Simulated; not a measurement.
# Sc2BSb3: from a guess to a relaxed structure, part 4 of 4

The task: take a trial cell of Sc2BSb3 to zero force and stress.

DFT PBE, scalar-relativistic, plane waves, PAW. Earlier steps stand in the parts before.

### 6 Changed: dispersion d3bjatm, eigensolver.kind davidson

input.yaml

```yaml
crystal:
  lattice:
    - [5.552839801, 0.0, 0.0]
    - [-2.7764199005, 4.8089003308, 0.0]
    - [0.0, 0.0, 9.6852382087]
  atoms:
    - { symbol: Sc, position: [0.0, 0.0, 0.7838706155] }
    - { symbol: Sc, position: [0.0, 0.0, 0.2161293845] }
    - { symbol: B, position: [0.0, 0.0, 0.0] }
    - { symbol: Sb, position: [0.3333333333, 0.6666666667, 0.5] }
    - { symbol: Sb, position: [0.6666666667, 0.3333333333, 0.5] }
    - { symbol: Sb, position: [0.0, 0.0, 0.5] }
basis:
  ecutwfc: 420
kpoints:
  mp_grid: { grid: [12, 12, 4] }
hamiltonian:
  xc: pbe
  dispersion: d3bjatm
scf:
  occupations: { method: gaussian, width: 0.1 }
  eigensolver: { kind: davidson }
output:
  forces: true
  eigenvalues: true
  stress: true
relax:
  adjacent_minimum: "off"
  f_tol: 0.01
  max_steps: 80
  cell: { stress_tol: 0.05 }
```

Started as:

```bash
$ dft run input.yaml --threads 1 --pin off --max-ram 2560MiB --backend cpu --events-out ev --progress --plain --runs-dir out
```

What it wrote:

```text
Warning: RAYON_NUM_THREADS=1 ignored (pool sized by the plan → 1); use --threads N
Engine: dft, x86_64-unknown-linux-gnu
Pseudopotentials: kind: paw
Pseudopotential: Sc, paw, valence charge 11, recommended cutoff 420 eV (normal), Sc.paw
Pseudopotential: B, paw, valence charge 3, recommended cutoff 420 eV (normal), B.paw
Pseudopotential: Sb, paw, valence charge 15, recommended cutoff 420 eV (normal), Sb.paw
Functional definition: PBE
  parameter kappa = 0.804
  parameter beta = 0.06672455060314922
  exchange = pbe_x(kappa = kappa, mu = beta*pi^2/3)
  correlation = pbe_c(beta = beta)
Crystal: 6 atoms, lattice volume = 258.625 Å³
Basis set: ecut = 420 eV, 5085 PW (Γ), exchange–correlation on 80×80×144 points (8 copies of the dense FFT grid, shifted against one another)
Bands: 42, of which v1, the nominal top of the filled ones, is band 35 counted from 1 (34 counted from 0)
Symmetry: 24 space group operations
Space group: P6/mmm (ITA 191), of the structure as read, at distance tolerance 6.4e-5 Å
k-points: 57 of 576
Non-local potential: Sc, projectors of the file, l = 0: 3, l = 1: 2, l = 2: 3, l = 3: 1
Non-local potential: B, projectors of the file, l = 0: 2, l = 1: 2, l = 2: 1
Non-local potential: Sb, projectors of the file, l = 0: 2, l = 1: 2, l = 2: 2, l = 3: 2
PAW form: soft (Blöchl's): semilocal exchange-correlation on the pseudo side does not see the compensation charge
PAW one-centre angular grid: Sc, 590 points (default); XC on 64 Gauss nodes
PAW one-centre angular grid: B, 110 points (default); XC on 64 Gauss nodes
PAW one-centre angular grid: Sb, 590 points (default); XC on 64 Gauss nodes
Initial density: superposition of atomic densities (neutral atoms: chi_scale 0, normalization atom), corrected by the library's trained network
Initial wavefunctions: pseudopotential atomic-orbital guess
Functional: x = pbe(κ = 0.804, μ = 0.2195149727645171), c = pbe(β = 0.06672455060314922)
SCF iter   1: F=—  HF=-23875.459670 eV  |F-HF|=—  |Δ(HF+E_count)|=         —  Δρ=1.45e-2  dr2=3.44e0  ethr=1.77e-3  ⟨swp⟩=6.4  Hψ=9718  notcnv=0
preconditioner: auto → LDOS  [metal: Δε(μ)=0.018 eV  Ē_g=4.869 eV  σ=0.100 eV  W_gap=0.10  n_scr=36 (ndim 8)  ℏωp=11.3 eV  f_vac=0.246  D(μ)=4.91/eV (n_scr^D=34)  β→1.0]
SCF iter   2: F=—  HF=-23875.260341 eV  |F-HF|=—  |Δ(HF+E_count)|=   1.99e-1  Δρ=8.57e-3  dr2=5.95e-1  ethr=1.77e-3  ⟨swp⟩=5.5  Hψ=5812  notcnv=0  defer=4
iter 3 solved again at ethr=1.69e-5 eV; its pass at ethr=8.50e-4 eV (dr2=1.18e-2 eV) is discarded
SCF iter   3: F=—  HF=-23875.238269 eV  |F-HF|=—  |Δ(HF+E_count)|=   2.21e-2  Δρ=1.53e-3  dr2=1.53e-2  ethr=1.69e-5  ⟨swp⟩=5.7  Hψ=10891  notcnv=0  defer=2
eigensolver tolerance schedule calibrated: the retry pair's looser diagonalisation under-reported the residual by θ = 0.23 (0.13/decade); ethr = c·dr2/N_el runs at the constant in force after the calibration composes with the one it found (an armed cap, an earlier calibration), c = 5.6e-2
SCF iter   4: F=—  HF=-23875.239674 eV  |F-HF|=—  |Δ(HF+E_count)|=   1.41e-3  Δρ=5.54e-4  dr2=9.46e-4  ethr=1.23e-5  ⟨swp⟩=4.5  Hψ=5377  notcnv=0  defer=4
SCF iter   5: F=—  HF=-23875.239613 eV  |F-HF|=—  |Δ(HF+E_count)|=   6.06e-5  Δρ=1.54e-4  dr2=1.34e-4  ethr=7.63e-7  ⟨swp⟩=5.1  Hψ=6304  notcnv=0  defer=2
SCF iter   6: F=—  HF=-23875.239614 eV  |F-HF|=—  |Δ(HF+E_count)|=   6.52e-8  Δρ=5.95e-5  dr2=1.68e-5  ethr=1.08e-7  ⟨swp⟩=4.9  Hψ=5622  notcnv=0  defer=2
SCF iter   7: F=—  HF=-23875.239623 eV  |F-HF|=—  |Δ(HF+E_count)|=   9.28e-6  Δρ=2.79e-5  dr2=3.41e-6  ethr=1.36e-8  ⟨swp⟩=4.9  Hψ=5486  notcnv=0  defer=2
SCF iter   8: F=—  HF=-23875.239623 eV  |F-HF|=—  |Δ(HF+E_count)|=   1.36e-7  Δρ=1.22e-5  dr2=4.60e-7  ethr=2.75e-9  ⟨swp⟩=5.2  Hψ=6339  notcnv=0  defer=2
SCF iter   9: F=-23875.239623 eV  HF=-23875.239623 eV  |F-HF|=1.42e-8  |Δ(HF+E_count)|=   8.84e-8  Δρ=3.86e-6  dr2=5.56e-8  ethr=3.71e-10  ⟨swp⟩=5.4  Hψ=6261  notcnv=0  defer=1
the search or the solves at the SCF's close seem to have found levels that the self-consistency loop had missed (the run counts 2). By its estimate they hold under 1e-12 electrons; where the run keeps them, the occupations were computed again with them
SCF 1 converged in 9 iterations: F = -23875.239623 eV  dr2 = 5.56e-8
  Residual-converged pass: ⟨swp⟩=4.7  Hψ=6011  notcnv=0  max |occ|·‖R‖ = 6.6e-6 eV (tolerance 6.7e-6 eV)  dr2=4.82e-8  dr2_onsite=1.37e-9  max |Δocc| = 1.5e-8
relax step   1: F+E_penalty+E_count = -23875.23962284 eV  Δ(F+E_penalty+E_count) = +0.000e0 eV  max|allowed force component| = 2.180e-1 eV/Å  Δτ_max = 0.0000 Å  P = -0.939 GPa  Ω = 258.625 Å³  (9 SCF iters, dr2 threshold 1.00e-7 eV, accepted)
Crystal: 6 atoms, lattice volume = 248.884 Å³
Basis set: ecut = 420 eV, 4815 PW (Γ), exchange–correlation on 80×80×144 points (8 copies of the dense FFT grid, shifted against one another)
Initial density: handed on by an earlier stage of this run
Initial wavefunctions: those handed on with the density
iter 1 solved again at ethr=1.06e-3 eV; its pass at ethr=1.00e-1 eV (dr2=7.45e-1 eV) is discarded
SCF iter   1: F=—  HF=-23875.326001 eV  |F-HF|=—  |Δ(HF+E_count)|=         —  Δρ=6.98e-3  dr2=7.73e-1  ethr=1.06e-3  ⟨swp⟩=5.0  Hψ=11252  notcnv=0
preconditioner: auto → LDOS  [metal: Δε(μ)=0.011 eV  Ē_g=4.860 eV  σ=0.100 eV  W_gap=0.06  n_scr=36 (ndim 8)  ℏωp=11.5 eV  f_vac=0.258  D(μ)=5.99/eV (n_scr^D=36)  β→1.0]
iter 2 solved again at ethr=1.19e-5 eV; its pass at ethr=1.06e-3 eV (dr2=8.33e-3 eV) is discarded
SCF iter   2: F=—  HF=-23875.275859 eV  |F-HF|=—  |Δ(HF+E_count)|=   5.01e-2  Δρ=1.88e-3  dr2=1.30e-2  ethr=1.19e-5  ⟨swp⟩=6.0  Hψ=11384  notcnv=0  defer=1
eigensolver tolerance schedule calibrated: the retry pair's looser diagonalisation under-reported the residual by θ = 0.36 (0.18/decade); ethr = c·dr2/N_el runs at the constant in force after the calibration composes with the one it found (an armed cap, an earlier calibration), c = 2.9e-2
SCF iter   3: F=—  HF=-23875.274572 eV  |F-HF|=—  |Δ(HF+E_count)|=   1.29e-3  Δρ=8.66e-4  dr2=3.74e-3  ethr=5.47e-6  ⟨swp⟩=5.9  Hψ=6398  notcnv=0
SCF iter   4: F=—  HF=-23875.274578 eV  |F-HF|=—  |Δ(HF+E_count)|=   5.09e-6  Δρ=3.98e-4  dr2=6.43e-4  ethr=1.57e-6  ⟨swp⟩=4.3  Hψ=5530  notcnv=0
SCF iter   5: F=—  HF=-23875.274518 eV  |F-HF|=—  |Δ(HF+E_count)|=   6.00e-5  Δρ=1.59e-4  dr2=8.83e-5  ethr=2.70e-7  ⟨swp⟩=5.4  Hψ=5973  notcnv=0
SCF iter   6: F=—  HF=-23875.274520 eV  |F-HF|=—  |Δ(HF+E_count)|=   2.53e-6  Δρ=8.92e-5  dr2=2.37e-5  ethr=3.71e-8  ⟨swp⟩=5.2  Hψ=6143  notcnv=0
SCF iter   7: F=—  HF=-23875.274517 eV  |F-HF|=—  |Δ(HF+E_count)|=   2.59e-6  Δρ=1.42e-5  dr2=7.16e-7  ethr=9.95e-9  ⟨swp⟩=5.7  Hψ=6318  notcnv=0
SCF iter   8: F=-23875.274517 eV  HF=-23875.274517 eV  |F-HF|=3.13e-8  |Δ(HF+E_count)|=   3.71e-8  Δρ=3.48e-6  dr2=5.57e-8  ethr=3.01e-10  ⟨swp⟩=4.9  Hψ=7270  notcnv=0
SCF 2 converged in 8 iterations: F = -23875.274517 eV  dr2 = 5.57e-8
  Residual-converged pass: ⟨swp⟩=3.6  Hψ=4960  notcnv=0  max |occ|·‖R‖ = 1.6e-5 eV (tolerance 1.6e-5 eV)  dr2=5.86e-8  dr2_onsite=2.88e-9  max |Δocc| = 1.4e-8
relax step   2: F+E_penalty+E_count = -23875.27451742 eV  Δ(F+E_penalty+E_count) = -3.489e-2 eV  max|allowed force component| = 1.806e-1 eV/Å  Δτ_max = 0.0052 Å  P = -0.074 GPa  Ω = 248.884 Å³  energy of the carried Pulay correction = +1.544e-3 eV  (8 SCF iters, dr2 threshold 6.00e-7 eV, accepted)
Crystal: 6 atoms, lattice volume = 248.437 Å³
iter 1 solved again at ethr=1.68e-4 eV; its pass at ethr=1.00e-1 eV (dr2=1.18e-1 eV) is discarded
SCF iter   1: F=—  HF=-23875.287541 eV  |F-HF|=—  |Δ(HF+E_count)|=         —  Δρ=3.03e-3  dr2=1.30e-1  ethr=1.68e-4  ⟨swp⟩=2.8  Hψ=8968  notcnv=0
preconditioner: auto → LDOS  [metal: Δε(μ)=0.008 eV  Ē_g=4.940 eV  σ=0.100 eV  W_gap=0.04  n_scr=36 (ndim 8)  ℏωp=11.5 eV  f_vac=0.264  D(μ)=6.40/eV (n_scr^D=36)  β→1.0]
iter 2 solved again at ethr=1.20e-5 eV; its pass at ethr=1.68e-4 eV (dr2=8.42e-3 eV) is discarded
SCF iter   2: F=—  HF=-23875.278550 eV  |F-HF|=—  |Δ(HF+E_count)|=   8.99e-3  Δρ=1.23e-3  dr2=7.93e-3  ethr=1.20e-5  ⟨swp⟩=4.9  Hψ=9392  notcnv=0
SCF iter   3: F=—  HF=-23875.277832 eV  |F-HF|=—  |Δ(HF+E_count)|=   7.17e-4  Δρ=5.98e-4  dr2=1.12e-3  ethr=1.13e-5  ⟨swp⟩=4.6  Hψ=4827  notcnv=0
SCF iter   4: F=—  HF=-23875.277997 eV  |F-HF|=—  |Δ(HF+E_count)|=   1.65e-4  Δρ=3.62e-4  dr2=4.41e-4  ethr=1.60e-6  ⟨swp⟩=4.6  Hψ=5453  notcnv=0
SCF iter   5: F=—  HF=-23875.277945 eV  |F-HF|=—  |Δ(HF+E_count)|=   5.17e-5  Δρ=8.28e-5  dr2=2.97e-5  ethr=6.30e-7  ⟨swp⟩=5.1  Hψ=5413  notcnv=0
SCF iter   6: F=—  HF=-23875.277943 eV  |F-HF|=—  |Δ(HF+E_count)|=   2.29e-6  Δρ=3.29e-5  dr2=4.76e-6  ethr=4.24e-8  ⟨swp⟩=5.2  Hψ=5631  notcnv=0
SCF iter   7: F=-23875.277942 eV  HF=-23875.277943 eV  |F-HF|=1.12e-7  |Δ(HF+E_count)|=   2.59e-7  Δρ=6.82e-6  dr2=1.96e-7  ethr=6.80e-9  ⟨swp⟩=4.4  Hψ=5247  notcnv=0
SCF 3 converged in 7 iterations: F = -23875.277942 eV  dr2 = 1.96e-7
  Residual-converged pass: ⟨swp⟩=5.1  Hψ=7151  notcnv=0  max |occ|·‖R‖ = 1.6e-5 eV (tolerance 1.6e-5 eV)  dr2=1.72e-7  dr2_onsite=8.72e-9  max |Δocc| = 6.3e-8
relax step   3: F+E_penalty+E_count = -23875.27794247 eV  Δ(F+E_penalty+E_count) = -3.425e-3 eV  max|allowed force component| = 5.098e-3 eV/Å  Δτ_max = 0.0168 Å  P = -0.055 GPa  Ω = 248.437 Å³  energy of the carried Pulay correction = +1.616e-3 eV  (7 SCF iters, dr2 threshold 6.00e-7 eV, accepted)
[... 14 lines left out ...]
relax step   4: F+E_penalty+E_count = -23875.27923022 eV  Δ(F+E_penalty+E_count) = -1.288e-3 eV  max|allowed force component| = 1.249e-2 eV/Å  Δτ_max = 0.0031 Å  P = -0.018 GPa  Ω = 248.275 Å³  energy of the carried Pulay correction = +1.642e-3 eV  (6 SCF iters, dr2 threshold 2.54e-7 eV, accepted)
[... 13 lines left out ...]
relax step   5: F+E_penalty+E_count = -23875.27938165 eV  Δ(F+E_penalty+E_count) = -1.514e-4 eV  max|allowed force component| = 6.636e-3 eV/Å  Δτ_max = 0.0011 Å  P = +0.007 GPa  Ω = 248.164 Å³  energy of the carried Pulay correction = +1.660e-3 eV  (5 SCF iters, dr2 threshold 2.82e-8 eV, accepted)
Initial wavefunctions: pseudopotential atomic-orbital guess (no wavefunctions were taken with the density)
iter 1 solved again at ethr=1.50e-5 eV; its pass at ethr=1.00e-1 eV (dr2=1.05e-2 eV) is discarded
SCF iter   1: F=—  HF=-23875.277690 eV  |F-HF|=—  |Δ(HF+E_count)|=         —  Δρ=4.39e-5  dr2=6.61e-7  ethr=1.50e-5  ⟨swp⟩=14.6  Hψ=20850  notcnv=0  reapply=36
eigensolver tolerance schedule: the retry pair's looser diagonalisation over-reported the residual by 15841.51 of it (diagonalisation noise at an unbounded share of the residual, at the tolerance the schedule requests for it); recorded, not acted on — ethr = c·dr2/N_el stays at c = 1.0e-1
preconditioner: auto → LDOS  [metal: Δε(μ)=0.011 eV  Ē_g=4.960 eV  σ=0.100 eV  W_gap=0.06  n_scr=36 (ndim 8)  ℏωp=11.5 eV  f_vac=0.267  D(μ)=6.12/eV (n_scr^D=36)  β→1.0]
SCF iter   2: F=—  HF=-23875.277705 eV  |F-HF|=—  |Δ(HF+E_count)|=   1.51e-5  Δρ=1.05e-5  dr2=3.39e-7  ethr=9.44e-10  ⟨swp⟩=8.6  Hψ=9754  notcnv=0
iter 3 solved again at ethr=2.28e-11 eV; its pass at ethr=4.84e-10 eV (dr2=1.60e-8 eV) is discarded
SCF iter   3: F=—  HF=-23875.277705 eV  |F-HF|=—  |Δ(HF+E_count)|=   6.35e-8  Δρ=1.88e-6  dr2=1.12e-8  ethr=2.28e-11  ⟨swp⟩=5.3  Hψ=10491  notcnv=0  defer=1
eigensolver tolerance schedule: the retry pair's looser diagonalisation over-reported the residual by 0.43 of it (diagonalisation noise at 0.46 of the residual, at the tolerance the schedule requests for it); recorded, not acted on — ethr = c·dr2/N_el stays at c = 1.0e-1
SCF iter   4: F=—  HF=-23875.277705 eV  |F-HF|=—  |Δ(HF+E_count)|=   2.59e-9  Δρ=1.18e-6  dr2=5.37e-9  ethr=1.60e-11  ⟨swp⟩=3.7  Hψ=5166  notcnv=0  defer=1
SCF iter   5: F=—  HF=-23875.277705 eV  |F-HF|=—  |Δ(HF+E_count)|=  6.11e-10  Δρ=5.33e-7  dr2=1.09e-9  ethr=7.67e-12  ⟨swp⟩=4.5  Hψ=4895  notcnv=0  defer=1
SCF iter   6: F=—  HF=-23875.277705 eV  |F-HF|=—  |Δ(HF+E_count)|=  5.46e-11  Δρ=2.83e-7  dr2=1.99e-10  ethr=1.56e-12  ⟨swp⟩=5.1  Hψ=5639  notcnv=0  defer=1
SCF iter   7: F=-23875.277705 eV  HF=-23875.277705 eV  |F-HF|=7.28e-12  |Δ(HF+E_count)|=  2.91e-11  Δρ=2.63e-8  dr2=3.58e-12  ethr=1.00e-12  ⟨swp⟩=2.9  Hψ=4543  notcnv=0
the search or the solves at the SCF's close seem to have found levels that the self-consistency loop had missed (the run counts 1). By its estimate they hold under 1e-12 electrons; where the run keeps them, the occupations were computed again with them
SCF 6 converged in 7 iterations: F = -23875.277705 eV  dr2 = 3.58e-12
  Residual-converged pass: ⟨swp⟩=4.9  Hψ=7100  notcnv=0  max |occ|·‖R‖ = 1.6e-7 eV (tolerance 1.6e-7 eV)  dr2=5.23e-12  dr2_onsite=3.05e-13  max |Δocc| = 5.3e-9
relax step   6: F+E_penalty+E_count = -23875.27770480 eV  Δ(F+E_penalty+E_count) = +1.677e-3 eV  max|allowed force component| = 6.334e-3 eV/Å  Δτ_max = 0.0000 Å  P = +0.006 GPa  Ω = 248.164 Å³  stress off target by 1.19e-2 GPa  SCF on the basis re-selected at this cell (its energy is not comparable with the rows above)  (7 SCF iters)
basis re-selected at this cell: Δ(F+E_penalty+E_count) = +1.677e-3 eV, ΔP = -0.001 GPa vs the last step (what re-selecting the basis moved, of the pressure what is left beyond the Pulay correction that the steps carried, after the strain that the cell walked since its last selection, with what the two solves' SCF thresholds leave and, on support functions, any second-order correction that the steps lacked; it is no measure of the basis error at this ecutwfc). This SCF's stress stands 1.19e-2 GPa from its target on what of the cell is left free (relax.cell.stress_tol is 5.00e-2 GPa) and its largest allowed force component is 6.33e-3 eV/Å (relax.f_tol is 1.00e-2 eV/Å): within both
SCF converged after 7 iterations
Free energy (F): -23875.277705 eV
Harris-Foulkes:  -23875.277705 eV  (|F-HF|=7.28e-12)
Internal energy: -23875.247100 eV  (E = F + TS)
E sigma→0 (E₀):  -23875.262403 eV
Entropy (-TS):   -0.030605 eV (-5.101 meV/atom)
Fermi energy:    4.323370 eV
--- Per-component energies (eV) ---
  E_band       = -1206.625525
  E_kinetic    = 1185.935484
  E_local      = -11817.506457  (includes V_loc(G=0)·N_el)
  E_nonlocal   = 1272.321333
  E_hartree    = 5225.845596
  E_xc         = -651.202805
  E_vxc        = -578.411903  (∫ρ·V_xc dr)
  E_paw        = -15717.321572  (= ΣΔE_a)
  E_vpaw       = -1720.655121  (= ΣTr[D̂ρ^β])
  E_aug_tail   = 0.000014  (compensation charges beyond the density's cutoff)
  E_ewald      = -3371.894042
  E_disp       = -1.424650  (pairwise vdW)
  E_smearing   = -0.030605  (= −TS)
  E_closure    = -0.000000  (closes the sum)
  Σ components = -23875.277705   (vs F -23875.277705, Δ=0.00e0)
--- Forces (eV/Å), atoms counted from 1 ---
  atom   1  Sc    -0.00000000    -0.00000000     0.00633382
  atom   2  Sc     0.00000000    -0.00000000    -0.00633382
  atom   3  B     -0.00000000     0.00000000     0.00000000
  atom   4  Sb    -0.00000000     0.00000000     0.00000000
  atom   5  Sb     0.00000000    -0.00000000     0.00000000
  atom   6  Sb     0.00000000     0.00000000     0.00000000
  max |Σ_I F_I| component: 8.67e-19 eV/Å
--- Stress (GPa, compression-positive) ---
        0.003433      -0.000000       0.000000
       -0.000000       0.003433       0.000000
        0.000000       0.000000       0.011905
  P = ⅓ Tr σ = 0.0063 GPa (0.063 kbar)
--- Band table (eV; the first three rows and the last of 57) ---
  k-point 0: bands = ["-45.6726", "-45.6726", "-24.8157", "-24.8157", "-24.7862", "-24.7517", "-24.7517", "-24.7334", "-24.7334", "-24.7067", "-24.7067", "-24.6562", "-24.6562", "-24.6358", "-24.6230", "-24.6230", "-24.5863", "-24.4964", "-24.4964", "-24.4829", "-24.4829", "-24.0808", "-24.0000", "-7.6479", "-2.9878", "-2.5446", "-0.3852", "0.0152", "0.8335", "0.8335", "1.1510", "1.1510", "3.0629", "4.3176", "4.3176", "4.3296", "5.0878", "5.2193", "5.4874", "5.4874", "5.5265", "5.5265"]
  k-point 1: bands = ["-45.6728", "-45.6725", "-24.8157", "-24.8157", "-24.7861", "-24.7517", "-24.7517", "-24.7334", "-24.7334", "-24.7067", "-24.7067", "-24.6562", "-24.6562", "-24.6358", "-24.6230", "-24.6230", "-24.5863", "-24.4957", "-24.4957", "-24.4836", "-24.4836", "-24.0820", "-23.9989", "-7.6473", "-2.9790", "-2.5446", "-0.6683", "0.3708", "0.8358", "0.8358", "1.1512", "1.1512", "3.1775", "4.2343", "4.2343", "4.4160", "4.5349", "5.2179", "5.4827", "5.4827", "5.6833", "5.6833"]
  k-point 2: bands = ["-45.6728", "-45.6724", "-24.8157", "-24.8157", "-24.7861", "-24.7517", "-24.7517", "-24.7334", "-24.7334", "-24.7067", "-24.7067", "-24.6562", "-24.6562", "-24.6357", "-24.6230", "-24.6230", "-24.5863", "-24.4949", "-24.4949", "-24.4843", "-24.4843", "-24.0832", "-23.9978", "-7.6467", "-2.9699", "-2.5446", "-0.8270", "0.6057", "0.8380", "0.8380", "1.1513", "1.1513", "3.5771", "3.7341", "4.1659", "4.1659", "4.5785", "5.2165", "5.4536", "5.4536", "5.7147", "5.7147"]
  k-point 56: bands = ["-45.6728", "-45.6724", "-24.8393", "-24.8393", "-24.8359", "-24.7504", "-24.7143", "-24.7143", "-24.7064", "-24.7064", "-24.6994", "-24.6594", "-24.6374", "-24.6374", "-24.6253", "-24.6068", "-24.6068", "-24.4952", "-24.4952", "-24.4846", "-24.4846", "-24.0831", "-23.9975", "-5.7212", "-5.2880", "-5.2880", "-0.5570", "1.9246", "2.0674", "2.0674", "2.1145", "2.5994", "2.5994", "3.9071", "3.9071", "3.9731", "5.5716", "5.5927", "5.5927", "5.7904", "5.7904", "5.8907"]
--- Relaxed structure (5 steps of the walk, 5 accepted, 1 SCFs on fresh bases) ---
  F+E_penalty+E_count = -23875.27770480 eV   max|allowed force component| = 6.334e-3 eV/Å   (the final SCF, on the basis selected at the relaxed cell)
  cell:  # Å, volume = 248.1641 Å³
    - [5.470050925837565, 2.0981759303125643e-34, 2.681106353273749e-18]
    - [-2.7350254629187827, 4.73720306176992, -1.3405531766368762e-18]
    - [4.676373643927103e-18, -3.51324386087892e-33, 9.576912017226531]
  atoms:
    - { symbol: Sc, position: [-7.99147114822953e-20, 3.3878492253412463e-35, 0.7863467406656061] }
    - { symbol: Sc, position: [7.991471148229556e-20, 2.052873235057984e-35, 0.21365325933439394] }
    - { symbol: B, position: [8.154643161643016e-35, -6.17078745508538e-36, 7.462918647415358e-21] }
    - { symbol: Sb, position: [0.3333333333333333, 0.6666666666666667, 0.5] }
    - { symbol: Sb, position: [0.6666666666666667, 0.3333333333333333, 0.5] }
    - { symbol: Sb, position: [9.62964972193618e-35, 2.41790573240106e-35, 0.5] }
```

It took 2.5 min on 1 thread of Intel Xeon 6975P-C (Granite Rapids), shared host; peak memory 0.78 GiB.

```tsv
run	ending	energy change	pressure (GPa)	gap (eV)	force (eV/Å)	cycles	time
step 5	converged	0	0.0	0.00	0.00	-	1.8 min
variant	converged	-233.7 meV/atom (offset of the dispersion model)	0.0	0.00	0.01	-	2.5 min
```

Changing the dispersion term and solver moves the energy by -233.7 meV/atom, and the final volume goes from 256.52 to 248.16 Å³. The dispersion term adds attraction between atoms.

### 7 What came out

The summary covers parts 1 to 4. Changes of volume or cell count from the first structure of part 1.

```
                              quantity                                                                       value
symmetry at the end (tolerance 0.05 Å)                                                space group P6/mmm (No. 191)
                     conventional cell  a = 5.547 Å, b = 5.547 Å, c = 9.626 Å, α = 90.00°, β = 90.00°, γ = 120.00°
                                volume                                                               42.75 Å³/atom
              energy over the elements                                                               +1.19 eV/atom
                       gap on the mesh                                                                none (metal)
```

The space group P6/mmm (No. 191) is kept, and the volume per atom grows by 81.9 % from the first guess. With a positive formation energy it can't be a ground state. No finished test with a distortion of lower symmetry is shown, so the end may be a saddle point. The runs treat Sb without spin-orbit coupling. Other magnetic orders were not searched.
